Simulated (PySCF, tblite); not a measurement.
# GeH2O: diradical character, part 4 of 4

tblite 0.8.0 and PySCF 2.14.0. Atoms count from 0. The steps go on from the part before.

### 17 Diradical character: wB97X/def2-TZVP, geometry of multiplicity 1

Job settings and geometry (Å):

```
{"job": {"kind": "bs", "xc": "wB97X", "basis": "def2-TZVP", "rks": true, "grid": 1}, "charge": 0, "high_spin_multiplicity": 3}
Ge     0.654197     0.588525    -0.446768
O     -0.754540    -0.309986     0.197409
H      1.701628    -0.328084     0.340707
H     -1.580917     0.059090    -0.137056
```

Level: wB97X/def2-TZVP high-spin, broken-symmetry and restricted single points, gas phase.

The log of the run:

```text
high-spin state, multiplicity 3
final grid: 17544 points
cycle   1  E = -2153.3877534774  dE = -2.330e-02  |g| = 1.288e-01  |ddm| = 2.025e-01
cycle   2  E = -2153.3894499288  dE = -1.696e-03  |g| = 1.135e-01  |ddm| = 1.020e-01
cycle   3  E = -2153.3912319848  dE = -1.782e-03  |g| = 1.157e-02  |ddm| = 4.189e-02
cycle   4  E = -2153.3914834956  dE = -2.515e-04  |g| = 4.872e-03  |ddm| = 2.652e-02
cycle   5  E = -2153.3915313750  dE = -4.788e-05  |g| = 2.927e-03  |ddm| = 1.200e-02
cycle   6  E = -2153.3915429429  dE = -1.157e-05  |g| = 1.462e-03  |ddm| = 6.357e-03
cycle   7  E = -2153.3915453480  dE = -2.405e-06  |g| = 3.804e-04  |ddm| = 2.484e-03
cycle   8  E = -2153.3915458205  dE = -4.726e-07  |g| = 1.310e-04  |ddm| = 1.374e-03
cycle   9  E = -2153.3915458844  dE = -6.389e-08  |g| = 6.291e-05  |ddm| = 4.500e-04
cycle  10  E = -2153.3915458981  dE = -1.369e-08  |g| = 2.666e-05  |ddm| = 2.079e-04
cycle  11  E = -2153.3915459009  dE = -2.803e-09  |g| = 8.679e-06  |ddm| = 1.077e-04
converged SCF energy = -2153.3915459009

broken-symmetry state, M_S = 0, start: spins of the second site flipped
final grid: 17544 points
cycle   1  E = -2153.4344908501  dE = -5.186e-02  |g| = 6.933e-02  |ddm| = 3.599e-01
cycle   2  E = -2153.4558141963  dE = -2.132e-02  |g| = 4.741e-02  |ddm| = 2.187e-01
cycle   3  E = -2153.4693770997  dE = -1.356e-02  |g| = 4.183e-02  |ddm| = 2.177e-01
cycle   4  E = -2153.4752386832  dE = -5.862e-03  |g| = 2.098e-02  |ddm| = 1.469e-01
cycle   5  E = -2153.4783949186  dE = -3.156e-03  |g| = 1.070e-02  |ddm| = 1.375e-01
cycle   6  E = -2153.4794594874  dE = -1.065e-03  |g| = 6.426e-03  |ddm| = 1.063e-01
cycle   7  E = -2153.4795686306  dE = -1.091e-04  |g| = 2.633e-03  |ddm| = 2.701e-02
cycle   8  E = -2153.4795992656  dE = -3.063e-05  |g| = 8.735e-04  |ddm| = 1.858e-02
cycle   9  E = -2153.4796009610  dE = -1.695e-06  |g| = 3.511e-04  |ddm| = 3.686e-03
cycle  10  E = -2153.4796013024  dE = -3.414e-07  |g| = 9.658e-05  |ddm| = 1.944e-03
cycle  11  E = -2153.4796013171  dE = -1.465e-08  |g| = 2.333e-05  |ddm| = 2.601e-04
cycle  12  E = -2153.4796013183  dE = -1.287e-09  |g| = 7.817e-06  |ddm| = 6.042e-05
converged SCF energy = -2153.4796013183

<S^2> high spin = 2.0068, broken symmetry = 0.0000
E(HS) - E(BS) = 19325.93 cm-1
J_noodleman = -19325.93 cm-1
J_unprojected = -9662.97 cm-1
J_yamaguchi = -9630.28 cm-1

restricted closed-shell singlet
final grid: 17544 points
cycle   1  E = -2153.4791830696  dE = -5.011e-03  |g| = 4.387e-02  |ddm| = 2.012e-01
cycle   2  E = -2153.4791897556  dE = -6.686e-06  |g| = 4.909e-02  |ddm| = 5.016e-02
cycle   3  E = -2153.4795863402  dE = -3.966e-04  |g| = 5.986e-03  |ddm| = 2.281e-02
cycle   4  E = -2153.4795995688  dE = -1.323e-05  |g| = 1.630e-03  |ddm| = 8.914e-03
cycle   5  E = -2153.4796010825  dE = -1.514e-06  |g| = 6.440e-04  |ddm| = 3.006e-03
cycle   6  E = -2153.4796012762  dE = -1.937e-07  |g| = 2.743e-04  |ddm| = 9.078e-04
cycle   7  E = -2153.4796013157  dE = -3.951e-08  |g| = 5.301e-05  |ddm| = 4.802e-04
cycle   8  E = -2153.4796013185  dE = -2.794e-09  |g| = 1.007e-05  |ddm| = 1.763e-04
converged SCF energy = -2153.4796013185
```

Run time: 7.3 s. Hardware: 1 thread of Arm Neoverse N1, shared host; peak memory 0.36 GiB.

The broken-symmetry state collapsed to a closed shell, so its J has no meaning.

In short:

| quantity | value |
| --- | --- |
| closed shell less high spin | -55.3 kcal/mol |

### 18 Diradical character: wB97X/def2-SVPD, geometry of multiplicity 1

Job settings and geometry (Å):

```
{"job": {"kind": "bs", "xc": "wB97X", "basis": "def2-SVPD", "rks": true, "grid": 1, "x2c": false}, "charge": 0, "high_spin_multiplicity": 3}
Ge     0.654197     0.588525    -0.446768
O     -0.754540    -0.309986     0.197409
H      1.701628    -0.328084     0.340707
H     -1.580917     0.059090    -0.137056
```

Level: wB97X/def2-SVPD high-spin, broken-symmetry and restricted single points, gas phase.

The log of the run:

```text
high-spin state, multiplicity 3
final grid: 17544 points
cycle   1  E = -2152.9358253133  dE = -6.124e-01  |g| = 5.199e-01  |ddm| = 1.477e+00
cycle   2  E = -2152.8385194570  dE =  9.731e-02  |g| = 7.433e-01  |ddm| = 8.903e-01
cycle   3  E = -2153.0424437214  dE = -2.039e-01  |g| = 4.897e-02  |ddm| = 4.982e-01
cycle   4  E = -2153.0436290819  dE = -1.185e-03  |g| = 2.652e-02  |ddm| = 7.989e-02
cycle   5  E = -2153.0439520940  dE = -3.230e-04  |g| = 5.578e-03  |ddm| = 3.185e-02
cycle   6  E = -2153.0440203332  dE = -6.824e-05  |g| = 2.183e-03  |ddm| = 1.954e-02
cycle   7  E = -2153.0440374459  dE = -1.711e-05  |g| = 9.206e-04  |ddm| = 9.915e-03
cycle   8  E = -2153.0440410378  dE = -3.592e-06  |g| = 3.758e-04  |ddm| = 5.031e-03
cycle   9  E = -2153.0440415480  dE = -5.102e-07  |g| = 1.447e-04  |ddm| = 1.806e-03
cycle  10  E = -2153.0440416331  dE = -8.509e-08  |g| = 4.885e-05  |ddm| = 7.681e-04
cycle  11  E = -2153.0440416428  dE = -9.770e-09  |g| = 1.823e-05  |ddm| = 2.467e-04
converged SCF energy = -2153.0440416428

broken-symmetry state, M_S = 0, start: spins of the second site flipped
final grid: 17544 points
cycle   1  E = -2153.0867353492  dE = -5.170e-02  |g| = 6.766e-02  |ddm| = 3.771e-01
cycle   2  E = -2153.1080121694  dE = -2.128e-02  |g| = 4.651e-02  |ddm| = 2.369e-01
cycle   3  E = -2153.1224477658  dE = -1.444e-02  |g| = 3.960e-02  |ddm| = 2.543e-01
cycle   4  E = -2153.1279176931  dE = -5.470e-03  |g| = 1.991e-02  |ddm| = 1.597e-01
cycle   5  E = -2153.1305839849  dE = -2.666e-03  |g| = 1.067e-02  |ddm| = 1.353e-01
cycle   6  E = -2153.1316206517  dE = -1.037e-03  |g| = 6.071e-03  |ddm| = 1.147e-01
cycle   7  E = -2153.1317257763  dE = -1.051e-04  |g| = 2.318e-03  |ddm| = 3.087e-02
cycle   8  E = -2153.1317542334  dE = -2.846e-05  |g| = 6.389e-04  |ddm| = 2.268e-02
cycle   9  E = -2153.1317551335  dE = -9.001e-07  |g| = 2.901e-04  |ddm| = 2.743e-03
cycle  10  E = -2153.1317554304  dE = -2.969e-07  |g| = 6.823e-05  |ddm| = 2.116e-03
cycle  11  E = -2153.1317554385  dE = -8.095e-09  |g| = 1.686e-05  |ddm| = 2.841e-04
converged SCF energy = -2153.1317554385

<S^2> high spin = 2.0063, broken symmetry = 0.0000
E(HS) - E(BS) = 19250.95 cm-1
J_noodleman = -19250.95 cm-1
J_unprojected = -9625.48 cm-1
J_yamaguchi = -9595.44 cm-1

restricted closed-shell singlet
final grid: 17544 points
cycle   1  E = -2153.1313473218  dE = -4.735e-03  |g| = 3.827e-02  |ddm| = 2.774e-01
cycle   2  E = -2153.1313955672  dE = -4.825e-05  |g| = 4.239e-02  |ddm| = 1.044e-01
cycle   3  E = -2153.1317378591  dE = -3.423e-04  |g| = 5.667e-03  |ddm| = 3.434e-02
cycle   4  E = -2153.1317536678  dE = -1.581e-05  |g| = 1.683e-03  |ddm| = 2.870e-02
cycle   5  E = -2153.1317552303  dE = -1.563e-06  |g| = 5.827e-04  |ddm| = 9.079e-03
cycle   6  E = -2153.1317554073  dE = -1.770e-07  |g| = 1.929e-04  |ddm| = 1.874e-03
cycle   7  E = -2153.1317554379  dE = -3.061e-08  |g| = 3.477e-05  |ddm| = 7.510e-04
cycle   8  E = -2153.1317554393  dE = -1.438e-09  |g| = 7.907e-06  |ddm| = 2.311e-04
converged SCF energy = -2153.1317554393
```

It took 5.7 s on 1 thread of Arm Neoverse N1, shared host; peak memory 0.36 GiB.

The broken-symmetry state collapsed to a closed shell, so its J has no meaning.

From this job:

| quantity | value |
| --- | --- |
| closed shell less high spin | -55.0 kcal/mol |

### 19 Diradical character: TPSS/def2-TZVP in dimethylsulfoxide, geometry of multiplicity 1

Job settings and geometry (Å):

```
{"job": {"kind": "bs", "xc": "TPSS", "basis": "def2-TZVP", "rks": true, "grid": 2, "solvent": "dimethylsulfoxide"}, "charge": 0, "high_spin_multiplicity": 3}
Ge     0.654197     0.588525    -0.446768
O     -0.754540    -0.309986     0.197409
H      1.701628    -0.328084     0.340707
H     -1.580917     0.059090    -0.137056
```

Method: TPSS/def2-TZVP high-spin, broken-symmetry and restricted single points, IEF-PCM dimethylsulfoxide.

The log of the run:

```text
high-spin state, multiplicity 3
coarse grid: 17544 points
cycle   1  E = -2153.1798446830  dE = -3.790e-01  |g| = 8.483e-01  |ddm| = 1.275e+00
cycle   2  E = -2151.4375802147  dE =  1.742e+00  |g| = 2.025e+00  |ddm| = 1.475e+00
cycle   3  E = -2153.3007705277  dE = -1.863e+00  |g| = 4.159e-01  |ddm| = 1.363e+00
cycle   4  E = -2153.3659493398  dE = -6.518e-02  |g| = 9.014e-02  |ddm| = 2.375e-01
cycle   5  E = -2153.3675784338  dE = -1.629e-03  |g| = 2.714e-02  |ddm| = 1.072e-01
cycle   6  E = -2153.3679647373  dE = -3.863e-04  |g| = 5.614e-03  |ddm| = 3.689e-02
cycle   7  E = -2153.3679789297  dE = -1.419e-05  |g| = 1.224e-03  |ddm| = 7.620e-03
cycle   8  E = -2153.3679799644  dE = -1.035e-06  |g| = 3.533e-04  |ddm| = 1.889e-03
final grid: 34992 points
cycle   9  E = -2153.3679275945  dE = -3.409e-08  |g| = 5.640e-04  |ddm| = 9.040e-04
cycle  10  E = -2153.3679269943  dE =  6.002e-07  |g| = 1.389e-03  |ddm| = 1.142e-03
cycle  11  E = -2153.3679277268  dE = -7.325e-07  |g| = 1.178e-04  |ddm| = 7.756e-04
cycle  12  E = -2153.3679277353  dE = -8.440e-09  |g| = 1.969e-05  |ddm| = 1.305e-04
converged SCF energy = -2153.3679277353

broken-symmetry state, M_S = 0, start: spins of the second site flipped
final grid: 34992 points
cycle   1  E = -2153.4373712844  dE = -8.379e-02  |g| = 6.972e-02  |ddm| = 8.926e-01
cycle   2  E = -2153.4426615472  dE = -5.290e-03  |g| = 2.255e-02  |ddm| = 1.703e-01
cycle   3  E = -2153.4437061942  dE = -1.045e-03  |g| = 1.353e-02  |ddm| = 7.322e-02
cycle   4  E = -2153.4440314890  dE = -3.253e-04  |g| = 1.578e-02  |ddm| = 4.545e-02
cycle   5  E = -2153.4442622720  dE = -2.308e-04  |g| = 6.527e-03  |ddm| = 3.674e-02
cycle   6  E = -2153.4443243580  dE = -6.209e-05  |g| = 2.673e-03  |ddm| = 2.270e-02
cycle   7  E = -2153.4443328272  dE = -8.469e-06  |g| = 8.482e-04  |ddm| = 1.035e-02
cycle   8  E = -2153.4443335526  dE = -7.254e-07  |g| = 1.614e-04  |ddm| = 3.198e-03
cycle   9  E = -2153.4443335679  dE = -1.530e-08  |g| = 2.656e-05  |ddm| = 2.793e-04
cycle  10  E = -2153.4443335683  dE = -4.416e-10  |g| = 9.901e-06  |ddm| = 4.708e-05
converged SCF energy = -2153.4443335683

<S^2> high spin = 2.0037, broken symmetry = 0.0000
E(HS) - E(BS) = 16769.14 cm-1
J_noodleman = -16769.14 cm-1
J_unprojected = -8384.57 cm-1
J_yamaguchi = -8369.20 cm-1

restricted closed-shell singlet
final grid: 34992 points
cycle   1  E = -2153.4423379242  dE = -2.847e-03  |g| = 1.018e-01  |ddm| = 2.654e-01
cycle   2  E = -2153.4335082349  dE =  8.830e-03  |g| = 2.427e-01  |ddm| = 1.701e-01
cycle   3  E = -2153.4442946045  dE = -1.079e-02  |g| = 1.480e-02  |ddm| = 1.237e-01
cycle   4  E = -2153.4443325241  dE = -3.792e-05  |g| = 3.459e-03  |ddm| = 1.176e-02
cycle   5  E = -2153.4443334458  dE = -9.217e-07  |g| = 8.903e-04  |ddm| = 1.739e-03
cycle   6  E = -2153.4443335631  dE = -1.173e-07  |g| = 1.599e-04  |ddm| = 8.573e-04
cycle   7  E = -2153.4443335680  dE = -4.947e-09  |g| = 4.268e-05  |ddm| = 1.783e-04
converged SCF energy = -2153.4443335680
```

Run time: 14 s. Hardware: 1 thread of Arm Neoverse N1, shared host; peak memory 0.37 GiB.

The broken-symmetry state collapsed to a closed shell, so its J has no meaning.

From this job:

```csv
quantity,value
closed shell less high spin,-47.9 kcal/mol
```

### 20 Diradical character: CASSCF and SC-NEVPT2/def2-TZVP (6,6), other SCF options, geometry of multiplicity 1

Job settings and geometry (Å):

```
{"job": {"kind": "cas", "basis": "def2-TZVP", "active": "natural", "max": 6, "thr": 0.006, "orbitals": "high", "scf": {"max_cycle": 87}, "max_cycle": 30}, "charge": 0, "high_spin_multiplicity": 3}
Ge     1.236236     1.112136    -0.844257
O     -1.425854    -0.585781     0.373044
H      3.215566    -0.619980     0.643834
H     -2.987459     0.111662    -0.258995
```

Method: CASSCF and SC-NEVPT2/def2-TZVP spin states, gas phase.

The log of the run:

```text
start orbitals: natural orbitals of the high-spin HF determinant (not converged)
active space: 6 electrons in 6 orbitals, 18 closed; orbitals optimised for multiplicities 3
macro   0  E = -2151.0300733187  dE =  0.000e+00  |g| = 5.951e-02
macro   1  E = -2151.0311195336  dE = -1.046e-03  |g| = 2.051e-02
macro   2  E = -2151.0313158287  dE = -1.963e-04  |g| = 9.939e-03
macro   3  E = -2151.0313439092  dE = -2.808e-05  |g| = 7.406e-03
macro   4  E = -2151.0313635266  dE = -1.962e-05  |g| = 3.520e-03
macro   5  E = -2151.0313688847  dE = -5.358e-06  |g| = 2.443e-03
macro   6  E = -2151.0313711815  dE = -2.297e-06  |g| = 9.908e-04
macro   7  E = -2151.0313719569  dE = -7.753e-07  |g| = 5.705e-04
macro   8  E = -2151.0313723036  dE = -3.467e-07  |g| = 4.576e-04
macro   9  E = -2151.0313725234  dE = -2.198e-07  |g| = 4.343e-04
macro  10  E = -2151.0313727208  dE = -1.974e-07  |g| = 4.057e-04
macro  11  E = -2151.0313729156  dE = -1.948e-07  |g| = 3.978e-04
macro  12  E = -2151.0313731535  dE = -2.379e-07  |g| = 4.550e-04
macro  13  E = -2151.0313734405  dE = -2.871e-07  |g| = 4.905e-04
macro  14  E = -2151.0313737144  dE = -2.739e-07  |g| = 3.960e-04
macro  15  E = -2151.0313738253  dE = -1.109e-07  |g| = 2.234e-04
macro  16  E = -2151.0313739487  dE = -1.233e-07  |g| = 2.578e-04
macro  17  E = -2151.0313739878  dE = -3.910e-08  |g| = 2.596e-04
CASSCF converged, mean energy = -2151.0313739878
2S+1 = 3  root 0  E(CAS) = -2151.03137399  E(NEVPT2) = -2151.38165016  occupations 1.984 1.572 1.002 0.998 0.430 0.014
2S+1 = 3  root 1  E(CAS) = -2151.00573425  E(NEVPT2) = -2151.36194330  occupations 1.986 1.126 1.001 0.999 0.874 0.014
2S+1 = 1  root 0  E(CAS) = -2151.03192512  E(NEVPT2) = -2151.38465362  occupations 1.984 1.572 1.157 0.842 0.430 0.014
2S+1 = 1  root 1  E(CAS) = -2150.98410847  E(NEVPT2) = -2151.33308791  occupations 1.975 1.236 1.023 0.973 0.770 0.024
2S+1 = 1  root 2  E(CAS) = -2150.96379519  E(NEVPT2) = -2151.33664520  occupations 1.998 1.154 1.098 0.980 0.767 0.002
D(spin-spin) = -0.0450 cm-1, E/D = 0.074
D(spin-orbit) = 0.3141 cm-1, D(total) = 0.3416 cm-1, E/D = 0.061
```

Run time: 9.9 s. Hardware: 1 thread of Arm Neoverse N1, shared host; peak memory 0.37 GiB.

**Diagnosis.** The input is at fault (coordinates in bohr read as angstrom), so its values are no properties of the molecule.

### 21 The levels compared

J for H = −2J S1·S2; the gap is low spin less high spin (projected; unprojected where the broken-symmetry state collapsed; or NEVPT2):

| step | level | geometry | J (cm⁻¹) | gap (kcal/mol) | time |
| --- | --- | --- | --- | --- | --- |
| 5 | CASSCF and SC-NEVPT2/def2-TZVP (2,2) | geometry of multiplicity 3 | – | -27.8 | 4.5 s |
| 8 | M06-2X/def2-TZVP | geometry of multiplicity 3 | – | -23.3 | 19 s |
| 9 | wB97X/def2-TZVP | geometry of multiplicity 3 | – | -32.2 | 7.5 s |
| 10 | wB97X/def2-SVPD | geometry of multiplicity 3 | – | -31.9 | 6.1 s |
| 11 | TPSS/def2-TZVP in dimethylsulfoxide | geometry of multiplicity 3 | – | -25.7 | 14 s |
| 13 | CASSCF and SC-NEVPT2/def2-TZVP (2,2) | geometry of multiplicity 1 | – | -49.9 | 4.5 s |
| 15 | HF/def2-TZVP | geometry of multiplicity 1 | – | -35.4 | 2.1 s |
| 16 | M06-2X/def2-TZVP | geometry of multiplicity 1 | – | -45.7 | 15 s |
| 17 | wB97X/def2-TZVP | geometry of multiplicity 1 | – | -55.3 | 7.3 s |
| 18 | wB97X/def2-SVPD | geometry of multiplicity 1 | – | -55.0 | 5.7 s |
| 19 | TPSS/def2-TZVP in dimethylsulfoxide | geometry of multiplicity 1 | – | -47.9 | 14 s |

CASSCF times leave out a start SCF that an earlier step had already made.

### 22 Results

The summary covers parts 1 to 4.

| quantity | value |
| --- | --- |
| low less high spin (NEVPT2) (step 5, CASSCF and SC-NEVPT2/def2-TZVP (2,2), geometry of multiplicity 3) | -27.8 kcal/mol |
| diradical index y0 (step 5, CASSCF and SC-NEVPT2/def2-TZVP (2,2), geometry of multiplicity 3) | 0.10 |
| zero-field D (step 5, CASSCF and SC-NEVPT2/def2-TZVP (2,2), geometry of multiplicity 3) | -3.034 cm⁻¹ |
| relaxed multiplicity 1 less 3 (PBE0-D3(BJ)/def2-SVP, unprojected, ⟨S²⟩ 0.00 and 2.00) | -41.0 kcal/mol |
| runs | 1 failed, 1 ended on unsound input |

**Reading.** Step 6 is set aside for J and the spin gap: the orbitals were optimised for multiplicity 3 alone, so the other state lies too high. Step 7 is set aside for J and the spin gap: the broken-symmetry state has ⟨S²⟩ 0.41 where antiparallel sites give about 1.0, so the electrons meant to stay apart are largely paired. In steps 5, 13 y0 is under 0.15: in the low-spin state the magnetic electrons pair up in one orbital, so J is a formal number and only the gap is given.
